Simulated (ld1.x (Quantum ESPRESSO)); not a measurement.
# A PAW potential for manganese, from input to tests

Aim: build the potential from the settings below, then test how well it stands in for the atom: other configurations, scattering, ghost states and the plane-wave cutoff that it needs.

Method: ld1.x (Quantum ESPRESSO) 7.5, PBEsol, scalar-relativistic.

### Step 1. Starting point

Typed settings, in words:

* element: manganese (Mn, Z = 25)
* type: PAW
* frozen core: [Ne]
* valence charge: 15
* reference configuration: 3s2 3p6 3d5 4s1 4p0 (charge +1)
* partial waves: 3s (bound): rcut 1.50, rcutus 1.65 bohr; 4s (bound): rcut 1.50, rcutus 1.65 bohr; 3p (bound): rcut 1.25, rcutus 1.40 bohr; 4p (bound, empty): rcut 1.25, rcutus 1.40 bohr; 3d (bound): rcut 1.00, rcutus 1.20 bohr; 3d channel at 0.05 Ry: rcut 1.00, rcutus 1.20 bohr
* local potential: all-electron potential smoothed inside 0.95 bohr (lloc = -2)
* core correction: a·sin(br)/r model core, default radius (core density twice the valence density)
* augmentation charge: BESSEL, radius 1.05 bohr

The nodes and maxima of the atom's own shells, from an earlier all-electron run, set the scale for the radii.

All-electron outer shells of the reference configuration (PBEsol, scalar-relativistic, ld1.x):

```
shell  level (eV)  outermost node (bohr)  outermost maximum (bohr)
   2s     -751.22                   0.08                      0.23
   2p     -637.89                      –                      0.19
   3s      -93.87                   0.34                      0.74
   3p      -62.72                   0.31                      0.75
   3d      -14.93                      –                      0.76
   4s      -11.88                   1.05                      2.38
   4p       -7.16                   1.15                      2.95
```

### Step 2. Generating the potential

Input file Mn.in:

```
 &input
   title='Mn', zed=25., rel=1, dft='PBESOL', iswitch=3,
   config='[Ar] 3d5 4s1 4p0',
   nld=3, rlderiv=1.80, eminld=-9.0, emaxld=5.0, deld=0.04
 /
 &inputp
   pseudotype=3, lpaw=.true., tm=.true., lloc=-2, rcloc=0.95,
   nlcc=.true.,
   which_augfun='BESSEL', rmatch_augfun=1.05,
   file_pseudopw='Mn.UPF', file_wfcaegen='ae.wfc', file_wfcncgen='nc.wfc', file_beta='beta', file_chi='chi', file_wfcusgen='us.wfc'
 /
6
3S  1  0   2.00   0.00  1.50  1.65  0.0
4S  2  0   1.00   0.00  1.50  1.65  0.0
3P  2  1   6.00   0.00  1.25  1.40  0.0
4P  3  1   0.00   0.00  1.25  1.40  0.0
3D  3  2   5.00   0.00  1.00  1.20  0.0
3D  3  2   0.00   0.05  1.00  1.20  0.0
 &test
   configts(1)='3s2 3p6 3d5 4s1 4p0'
 /
```

Started as:

```
$ ld1.x < Mn.in > Mn.out
```

The output, Mn.out (without the banner and most projector matrices):

```text
     Program LD1 v.7.5
     --------------------------- All-electron run ----------------------------

     Mn
     scalar relativistic calculation

     atomic number is 25.00
     dft =PBESOL   lsd =0 sic =0 latt =0  beta=0.20 tr2=1.0E-14
     Exchange-correlation= PBESOL
                           (   1   4  10   8   0   0   0)
     mesh =1187 r(mesh) = 100.09544 a.u. xmin = -7.00 dx = 0.01250
     1 Ry =  13.60569312 eV, c = 137.03599908

     n l     nl                  e(Ry)          e(Ha)          e(eV)
     1 0     1S 1( 2.00)      -472.6645      -236.3323     -6430.9285
     2 0     2S 1( 2.00)       -55.2135       -27.6067      -751.2177
     2 1     2P 1( 6.00)       -46.8837       -23.4418      -637.8852
     3 0     3S 1( 2.00)        -6.8996        -3.4498       -93.8741
     3 1     3P 1( 6.00)        -4.6102        -2.3051       -62.7251
     3 2     3D 1( 5.00)        -1.0976        -0.5488       -14.9340
     4 0     4S 1( 1.00)        -0.8730        -0.4365       -11.8775
     4 1     4P 1( 0.00)        -0.5259        -0.2629        -7.1546

     final scf error:  2.1E-15 reached in  28 iterations

     Etot =   -2313.711153 Ry,   -1156.855577 Ha,  -31479.643927 eV

     Ekin =    2338.999554 Ry,    1169.499777 Ha,   31823.710149 eV
     Encl =   -5511.629976 Ry,   -2755.814988 Ha,  -74989.546064 eV
     Eh   =     960.093897 Ry,     480.046949 Ha,   13062.742937 eV
     Exc  =    -101.174629 Ry,     -50.587314 Ha,   -1376.550949 eV

     normalization and overlap integrals

     s(1S/1S) =  1.000000  <r> =   0.0609  <r2> =    0.0050  r(max) =   0.0400
     s(2S/2S) =  1.000000  <r> =   0.2797  <r2> =    0.0924  r(max) =   0.2331
     s(2P/2P) =  1.000000  <r> =   0.2472  <r2> =    0.0752  r(max) =   0.1885
     s(3S/3S) =  1.000000  <r> =   0.8527  <r2> =    0.8396  r(max) =   0.7361
     s(3P/3P) =  1.000000  <r> =   0.9052  <r2> =    0.9669  r(max) =   0.7547
     s(3D/3D) =  1.000000  <r> =   1.1867  <r2> =    1.8597  r(max) =   0.7642
     s(4S/4S) =  1.000000  <r> =   2.7969  <r2> =    8.9410  r(max) =   2.3836
     s(4P/4P) =  1.000000  <r> =   3.5211  <r2> =   14.2841  r(max) =   2.9480

     ------------------------ End of All-electron run ------------------------

     --------------------- Generating PAW atomic setup --------------------

      Generating local potential from pseudized AE potential:
      Matching radius rcloc =   0.9500
      Enforcing V''(0)=0 (lloc=-2)

      Local pseudo, rcloc= 0.957 Estimated cut-off energy=    34.02 Ry

      Computing core charge for nlcc:

       r > 0.42 : true rho core
       r < 0.42 : rho core = a sin(br)/r    a=  39.99  b=   6.30

      Integrated core pseudo-charge :   3.57
      Wfc-us  3S rcutus= 1.659  Estimated cut-off energy=    20.42 Ry
      Wfc-us  4S rcutus= 1.659  Estimated cut-off energy=    42.31 Ry
      Wfc-us  3P rcutus= 1.393  Estimated cut-off energy=    42.98 Ry
      Wfc-us  4P rcutus= 1.393  Estimated cut-off energy=    78.97 Ry
      Wfc-us  3D rcutus= 1.199  Estimated cut-off energy=    79.35 Ry
      Wfc-us  3D rcutus= 1.199  Estimated cut-off energy=    85.23 Ry

     Required augmentation: BESSEL   radius:    1.050000
     Suggested rho cutoff for augmentation:  88.74 Ry

     Estimated PAW energy = -282.924256 Ryd

     The PAW screened D coefficients
     2.08217     4.78493     0.00000     0.00000     0.00000     0.00000
     4.78493     3.36262     0.00000     0.00000     0.00000     0.00000
     0.00000     0.00000    -1.07646     0.24923     0.00000     0.00000
     0.00000     0.00000     0.24923    -0.01337     0.00000     0.00000
     0.00000     0.00000     0.00000     0.00000    -1.65846    -1.08658
     0.00000     0.00000     0.00000     0.00000    -1.08658    -0.70068

     The PAW descreened D coefficients (US)
     4.34202    -0.78676     0.00000     0.00000     0.00000     0.00000
    -0.78676    -2.11625     0.00000     0.00000     0.00000     0.00000
     0.00000     0.00000     2.19928    -0.45184     0.00000     0.00000
     0.00000     0.00000    -0.45184    -0.68563     0.00000     0.00000
     0.00000     0.00000     0.00000     0.00000     1.49704     1.19976
     0.00000     0.00000     0.00000     0.00000     1.19976     0.95184

     ------------------- End of pseudopotential generation -------------------

     [... the all-electron block is printed once more ...]


     Computing logarithmic derivative in   1.79929
     Computing logarithmic derivative in   1.79929
     Computing the partial wave expansion
     R is outside the sphere for l=    0 j= 0.00
     R is outside the sphere for l=    0 j= 0.00
     R is outside the sphere for l=    1 j= 0.00
     R is outside the sphere for l=    1 j= 0.00
     R is outside the sphere for l=    2 j= 0.00
     R is outside the sphere for l=    2 j= 0.00

     ---------------------- Testing the pseudopotential ----------------------

     Mn
     scalar relativistic calculation

     atomic number is 25.00   valence charge is 15.00
     dft = SLA  PW   PSX  PSC   lsd =0 sic =0 latt =0  beta=0.20 tr2=1.0E-14
     mesh =1187 r(mesh) = 100.09544 xmin = -7.00 dx = 0.01250

     n l     nl             e AE (Ry)        e PS (Ry)    De AE-PS (Ry)
     1 0     3S   1( 2.00)       -6.89962       -6.89959       -0.00003
     2 1     3P   1( 6.00)       -4.61021       -4.61019       -0.00002
     3 2     3D   1( 5.00)       -1.09763       -1.09761       -0.00002
     2 0     4S   1( 1.00)       -0.87298       -0.87298        0.00000
     3 1     4P   1( 0.00)       -0.52585       -0.52584       -0.00001

     eps = 1.3E-15  iter =  6

     Etot =   -2313.711153 Ry,   -1156.855577 Ha,  -31479.643927 eV
     Etotps =  -282.924242 Ry,    -141.462121 Ha,   -3849.380417 eV

     Ekin =     237.162540 Ry,     118.581270 Ha,    3226.760742 eV
     Encl =    -585.304972 Ry,    -292.652486 Ha,   -7963.479829 eV
     Ehrt =     166.392867 Ry,      83.196433 Ha,    2263.890282 eV
     Ecxc =    -101.174677 Ry,     -50.587339 Ha,   -1376.551613 eV
     (Ecc =     -11.296553 Ry,      -5.648276 Ha,    -153.697428 eV)

     ---------------------- End of pseudopotential test ----------------------
```

Run time: 6.4 s. Hardware: 1 thread of AMD EPYC 7R43, shared host. This counts the later configuration tests of the new file too.

Partial waves on a coarse radial grid (AE all-electron, PS pseudo):

| r (bohr) | 3d AE | 3d PS |
| --- | --- | --- |
| 0.082 | 0.0371 | 0.0032 |
| 0.165 | 0.1720 | 0.0248 |
| 0.248 | 0.3518 | 0.0787 |
| 0.330 | 0.5240 | 0.1685 |
| 0.413 | 0.6679 | 0.2917 |
| 0.495 | 0.7733 | 0.4322 |
| 0.578 | 0.8438 | 0.5750 |
| 0.660 | 0.8826 | 0.6984 |
| 0.742 | 0.8968 | 0.7900 |
| 0.825 | 0.8926 | 0.8437 |
| 0.908 | 0.8751 | 0.8597 |
| 0.990 | 0.8488 | 0.8469 |
| 1.072 | 0.8168 | 0.8174 |
| 1.155 | 0.7809 | 0.7809 |
| 1.238 | 0.7430 | 0.7430 |
| 1.320 | 0.7050 | 0.7050 |
| 1.402 | 0.6671 | 0.6671 |
| 1.485 | 0.6295 | 0.6295 |
| 1.568 | 0.5930 | 0.5930 |
| 1.650 | 0.5583 | 0.5583 |
| 1.733 | 0.5247 | 0.5247 |
| 1.815 | 0.4930 | 0.4930 |
| 1.898 | 0.4626 | 0.4626 |
| 1.980 | 0.4342 | 0.4342 |
| 2.062 | 0.4073 | 0.4073 |
| 2.145 | 0.3816 | 0.3816 |

### Step 3. Testing the new file in other configurations

Input file Mn.test.in:

```
 &input
   title='Mn', zed=25., rel=1, dft='PBESOL', iswitch=2,
   config='[Ar] 3d5 4s1 4p0'
 /
 &test
   file_pseudo='Mn.UPF', nconf=8,
   configts(1)='3s2 3p6 3d5 4s1 4p0',
   configts(2)='3s2 3p6 3d5 4s2 4p0',
   configts(3)='3s2 3p6 3d5 4s0 4p0',
   configts(4)='3s2 3p6 3d4 4s0 4p0',
   configts(5)='3s1 3p6 3d5 4s2 4p0',
   configts(6)='3s2 3p6 3d5.5 4s1.5 4p0',
   configts(7)='3s2 3p6 3d6 4s1 4p0',
   configts(8)='3s2 3p6 3d4 4s2 4p0'
 /
```

Started as:

```
$ ld1.x < Mn.test.in > Mn.test.out
```

Mn.test.out, the pseudopotential blocks, each with the warnings that came before it:

```text
     ---------------------- Testing the pseudopotential ----------------------

     Mn
     scalar relativistic calculation

     atomic number is 25.00   valence charge is 15.00
     dft =SLA  PW   PSX  PSC   lsd =0 sic =0 latt =0  beta=0.20 tr2=1.0E-14
     mesh =1187 r(mesh) = 100.09544 xmin = -7.00 dx = 0.01250

     n l     nl             e AE (Ry)        e PS (Ry)    De AE-PS (Ry)
     1 0     3S   1( 2.00)       -6.89962       -6.89959       -0.00003
     2 1     3P   1( 6.00)       -4.61021       -4.61019       -0.00002
     3 2     3D   1( 5.00)       -1.09763       -1.09761       -0.00002
     2 0     4S   1( 1.00)       -0.87298       -0.87298        0.00000
     3 1     4P   1( 0.00)       -0.52585       -0.52584       -0.00001

     eps = 1.3E-15  iter =  6

     Etot =   -2313.711153 Ry,   -1156.855577 Ha,  -31479.643927 eV
     Etotps =  -282.924242 Ry,    -141.462121 Ha,   -3849.380417 eV

     Ekin =     237.162540 Ry,     118.581270 Ha,    3226.760740 eV
     Encl =    -585.304972 Ry,    -292.652486 Ha,   -7963.479827 eV
     Ehrt =     166.392867 Ry,      83.196433 Ha,    2263.890282 eV
     Ecxc =    -101.174677 Ry,     -50.587339 Ha,   -1376.551613 eV
     (Ecc =     -11.296553 Ry,      -5.648276 Ha,    -153.697428 eV)

     ---------------------- End of pseudopotential test ----------------------

     Warning: n=3, l=1 expected 1 nodes, found 2
     ---------------------- Testing the pseudopotential ----------------------

     Mn
     [...]
     n l     nl             e AE (Ry)        e PS (Ry)    De AE-PS (Ry)
     1 0     3S   1( 2.00)       -6.29472       -6.29415       -0.00057
     2 1     3P   1( 6.00)       -4.00438       -4.00595        0.00157
     3 2     3D   1( 5.00)       -0.49935       -0.50084        0.00150
     2 0     4S   1( 2.00)       -0.37665       -0.37628       -0.00037
     3 1     4P   1( 0.00)       -0.09902       -0.09902        0.00000

     eps = 2.6E-15  iter = 18

     Etot =   -2314.330920 Ry,   -1157.165460 Ha,  -31488.076280 eV
     Etotps =  -283.543823 Ry,    -141.771911 Ha,   -3857.810239 eV
     dEtot_ae =      -0.619766 Ry
     dEtot_ps =      -0.619580 Ry,   Delta E=      -0.000186 Ry

     [...]
     ---------------------- End of pseudopotential test ----------------------

     ---------------------- Testing the pseudopotential ----------------------

     Mn
     [...]
     n l     nl             e AE (Ry)        e PS (Ry)    De AE-PS (Ry)
     1 0     3S   1( 2.00)       -7.60106       -7.60276        0.00170
     2 1     3P   1( 6.00)       -5.31193       -5.30949       -0.00243
     3 2     3D   1( 5.00)       -1.78459       -1.78239       -0.00220
     2 0     4S   1( 0.00)       -1.41309       -1.41483        0.00174
     3 1     4P   1( 0.00)       -1.00490       -1.00989        0.00499

     eps = 3.9E-15  iter = 15

     Etot =   -2312.571083 Ry,   -1156.285541 Ha,  -31464.132478 eV
     Etotps =  -281.783355 Ry,    -140.891677 Ha,   -3833.857852 eV
     dEtot_ae =       1.140070 Ry
     dEtot_ps =       1.140887 Ry,   Delta E=      -0.000817 Ry

     [...]
     ---------------------- End of pseudopotential test ----------------------

     ---------------------- Testing the pseudopotential ----------------------

     Mn
     [...]
     n l     nl             e AE (Ry)        e PS (Ry)    De AE-PS (Ry)
     1 0     3S   1( 2.00)       -8.93365       -8.93276       -0.00089
     2 1     3P   1( 6.00)       -6.62501       -6.62839        0.00338
     3 2     3D   1( 4.00)       -3.02539       -3.02905        0.00366
     2 0     4S   1( 0.00)       -2.19616       -2.19339       -0.00277
     3 1     4P   1( 0.00)       -1.70098       -1.75564        0.05466  !

     eps = 5.1E-15  iter = 19

     Etot =   -2310.183860 Ry,   -1155.091930 Ha,  -31431.652658 eV
     Etotps =  -279.396185 Ry,    -139.698092 Ha,   -3801.378748 eV
     dEtot_ae =       3.527293 Ry
     dEtot_ps =       3.528058 Ry,   Delta E=      -0.000764 Ry

     [...]
     ---------------------- End of pseudopotential test ----------------------

     ---------------------- Testing the pseudopotential ----------------------

     Mn
     [...]
     n l     nl             e AE (Ry)        e PS (Ry)    De AE-PS (Ry)
     1 0     3S   1( 1.00)       -7.46339       -7.46447        0.00108
     2 1     3P   1( 6.00)       -5.15473       -5.15768        0.00296
     3 2     3D   1( 5.00)       -1.56745       -1.56961        0.00216
     2 0     4S   1( 2.00)       -1.00836       -1.00794       -0.00042
     3 1     4P   1( 0.00)       -0.61710       -0.63678        0.01968  !

     eps = 5.5E-15  iter = 28

     Etot =   -2307.475361 Ry,   -1153.737680 Ha,  -31394.801646 eV
     Etotps =  -276.686892 Ry,    -138.343446 Ha,   -3764.516948 eV
     dEtot_ae =       6.235793 Ry
     dEtot_ps =       6.237350 Ry,   Delta E=      -0.001557 Ry

     [...]
     ---------------------- End of pseudopotential test ----------------------

     ---------------------- Testing the pseudopotential ----------------------

     Mn
     [...]
     n l     nl             e AE (Ry)        e PS (Ry)    De AE-PS (Ry)
     1 0     3S   1( 2.00)       -6.12321       -6.12400        0.00079
     2 1     3P   1( 6.00)       -3.83866       -3.83786       -0.00080
     3 2     3D   1( 5.50)       -0.36120       -0.36048       -0.00072
     2 0     4S   1( 1.50)       -0.33792       -0.33820        0.00028
     3 1     4P   1( 0.00)       -0.08065       -0.07332       -0.00733  !

     eps = 8.6E-15  iter = 17

     Etot =   -2314.366577 Ry,   -1157.183289 Ha,  -31488.561422 eV
     Etotps =  -283.579546 Ry,    -141.789773 Ha,   -3858.296285 eV
     dEtot_ae =      -0.655424 Ry
     dEtot_ps =      -0.655304 Ry,   Delta E=      -0.000120 Ry

     [...]
     ---------------------- End of pseudopotential test ----------------------

     ---------------------- Testing the pseudopotential ----------------------

     Mn
     [...]
     n l     nl             e AE (Ry)        e PS (Ry)    De AE-PS (Ry)
     1 0     3S   1( 2.00)       -5.98125       -5.98461        0.00337
     2 1     3P   1( 6.00)       -3.70130       -3.69996       -0.00134
     3 2     3D   1( 6.00)       -0.24924       -0.24820       -0.00104
     2 0     4S   1( 1.00)       -0.30431       -0.30536        0.00105
     3 1     4P   1( 0.00)       -0.06519       -0.06037       -0.00482

     eps = 2.7E-15  iter = 17

     Etot =   -2314.357796 Ry,   -1157.178898 Ha,  -31488.441945 eV
     Etotps =  -283.569889 Ry,    -141.784944 Ha,   -3858.164882 eV
     dEtot_ae =      -0.646642 Ry
     dEtot_ps =      -0.645646 Ry,   Delta E=      -0.000996 Ry

     [...]
     ---------------------- End of pseudopotential test ----------------------

     ---------------------- Testing the pseudopotential ----------------------

     Mn
     [...]
     n l     nl             e AE (Ry)        e PS (Ry)    De AE-PS (Ry)
     1 0     3S   1( 2.00)       -7.36313       -7.36657        0.00344
     2 1     3P   1( 6.00)       -5.05764       -5.07086        0.01322  !
     3 2     3D   1( 4.00)       -1.48828       -1.50237        0.01409  !
     2 0     4S   1( 2.00)       -0.99860       -0.99612       -0.00248
     3 1     4P   1( 0.00)       -0.61280       -0.62144        0.00864  !

     eps = 5.2E-15  iter = 14

     Etot =   -2313.359785 Ry,   -1156.679892 Ha,  -31474.863312 eV
     Etotps =  -282.566210 Ry,    -141.283105 Ha,   -3844.509141 eV
     dEtot_ae =       0.351369 Ry
     dEtot_ps =       0.358032 Ry,   Delta E=      -0.006663 Ry

     [...]
     ---------------------- End of pseudopotential test ----------------------
```

The tests as a table, with energies relative to 3s2 3p6 3d5 4s1 4p0. A star marks tests that logged a warning. The frozen-core shift comes from a second all-electron run, not shown, with the core orbitals held at their reference shape; it is that run's ΔE less the relaxed one.

```csv
valence configuration,charge,ΔE all-electron (eV),error AE − PS (meV),frozen-core shift (meV)
3s2 3p6 3d5 4s2 4p0 *,0,-8.432,-2.5,-0.7
3s2 3p6 3d5 4s0 4p0,+2,15.511,-11,+1.2
3s2 3p6 3d4 4s0 4p0,+3,47.991,-10,-1.6
3s1 3p6 3d5 4s2 4p0,+1,84.842,-21,+11
3s2 3p6 3d5.5 4s1.5 4p0,0,-8.917,-1.6,+0.6
3s2 3p6 3d6 4s1 4p0,0,-8.798,-14,+1.8
3s2 3p6 3d4 4s2 4p0,+1,4.781,-91,-3.5
```

### Step 4. Logarithmic derivatives

Taken from the files of the generation run. The phase is arctan(r·u′/u) with u = r·R, unwrapped, with energies in Ry. A pole is an energy at which the radial function vanishes at the test radius. The pseudo phase is shifted by a multiple of π to meet the all-electron one at the reference energy. Levels narrower than the energy grid can be missing from the poles. Left out: p, where the overlap operator is not positive , so their phases aren't trusted. The last column is the largest difference on the grid between −1 and +1 Ry.

| channel | radius (bohr) | reference (Ry) | poles AE | poles PS | window around the reference with phases within 0.05 rad (Ry) | largest difference near zero (rad) |
| --- | --- | --- | --- | --- | --- | --- |
| s | 1.80 | -0.87 | -6.67 | -6.67 | the whole range | 0.010 |
| d | 1.80 | -1.10 | -0.36 | -0.36 | the whole range | 0.000 |

Phases (rad) along the scan:

| E (Ry) | s AE | s PS | d AE | d PS |
| --- | --- | --- | --- | --- |
| -9.00 | 1.324 | 1.324 | 1.379 | 1.379 |
| -8.52 | 1.300 | 1.301 | 1.373 | 1.373 |
| -8.04 | 1.259 | 1.260 | 1.367 | 1.367 |
| -7.56 | 1.147 | 1.149 | 1.360 | 1.360 |
| -7.08 | -0.337 | -0.335 | 1.352 | 1.352 |
| -6.60 | -1.606 | -1.606 | 1.343 | 1.343 |
| -6.12 | -1.714 | -1.713 | 1.333 | 1.333 |
| -5.64 | -1.759 | -1.758 | 1.321 | 1.321 |
| -5.16 | -1.789 | -1.789 | 1.306 | 1.306 |
| -4.68 | -1.815 | -1.815 | 1.289 | 1.289 |
| -4.20 | -1.841 | -1.840 | 1.268 | 1.268 |
| -3.72 | -1.868 | -1.867 | 1.240 | 1.240 |
| -3.24 | -1.899 | -1.898 | 1.200 | 1.200 |
| -2.76 | -1.936 | -1.935 | 1.140 | 1.140 |
| -2.28 | -1.981 | -1.981 | 1.030 | 1.030 |
| -1.80 | -2.041 | -2.041 | 0.752 | 0.752 |
| -1.32 | -2.122 | -2.122 | -0.312 | -0.312 |
| -0.84 | -2.240 | -2.240 | -1.305 | -1.305 |
| -0.36 | -2.420 | -2.420 | -1.570 | -1.570 |
| 0.12 | -2.707 | -2.705 | -1.690 | -1.690 |
| 0.60 | -3.131 | -3.124 | -1.770 | -1.770 |
| 1.08 | -3.598 | -3.585 | -1.839 | -1.839 |
| 1.56 | -3.952 | -3.938 | -1.913 | -1.913 |
| 2.04 | -4.178 | -4.165 | -2.003 | -2.002 |
| 2.52 | -4.322 | -4.309 | -2.127 | -2.126 |
| 3.00 | -4.419 | -4.406 | -2.321 | -2.316 |
| 3.48 | -4.488 | -4.475 | -2.649 | -2.636 |
| 3.96 | -4.540 | -4.526 | -3.164 | -3.137 |
| 4.44 | -4.580 | -4.566 | -3.700 | -3.669 |
| 4.92 | -4.612 | -4.598 | -4.053 | -4.028 |

### Step 5. Cutoff and ghost test in a Bessel basis

A separate test, outside the generator: the pseudo-atom's Hamiltonian at the reference potential is diagonalised in spherical Bessel functions j_l(qr) that vanish at 20 bohr, with q² up to the cutoff.

No cutoffs are read. The overlap operator is not positive in p (lowest eigenvalue -117.853), so the test is not defined there. The ghost test is not conclusive.

### Step 6. Results

| quantity | value |
| --- | --- |
| cutoffs | not determined |
| bound ghosts | not determined |
| largest test error (AE − PS) | -91 meV, for 3s2 3p6 3d4 4s2 4p0 |
| largest phase difference near zero energy, channels read | 0.010 rad |
| lowest eigenvalue of the overlap (Bessel basis) | -117.853 (p) |

What this shows: The overlap operator is not positive definite in p, so a plane-wave run would break down once the basis is large enough. By total energies transferability is fair: the largest error is 91 meV on 4.8 eV, for 3s2 3p6 3d4 4s2 4p0. Freezing the core alone would shift it much less, so the error comes from the pseudisation. No cutoffs are read. Ghosts could not be judged. Near zero energy the phases of the channels with partial waves that could be evaluated agree within 0.010 rad. All of this concerns the isolated atom, not yet a solid.
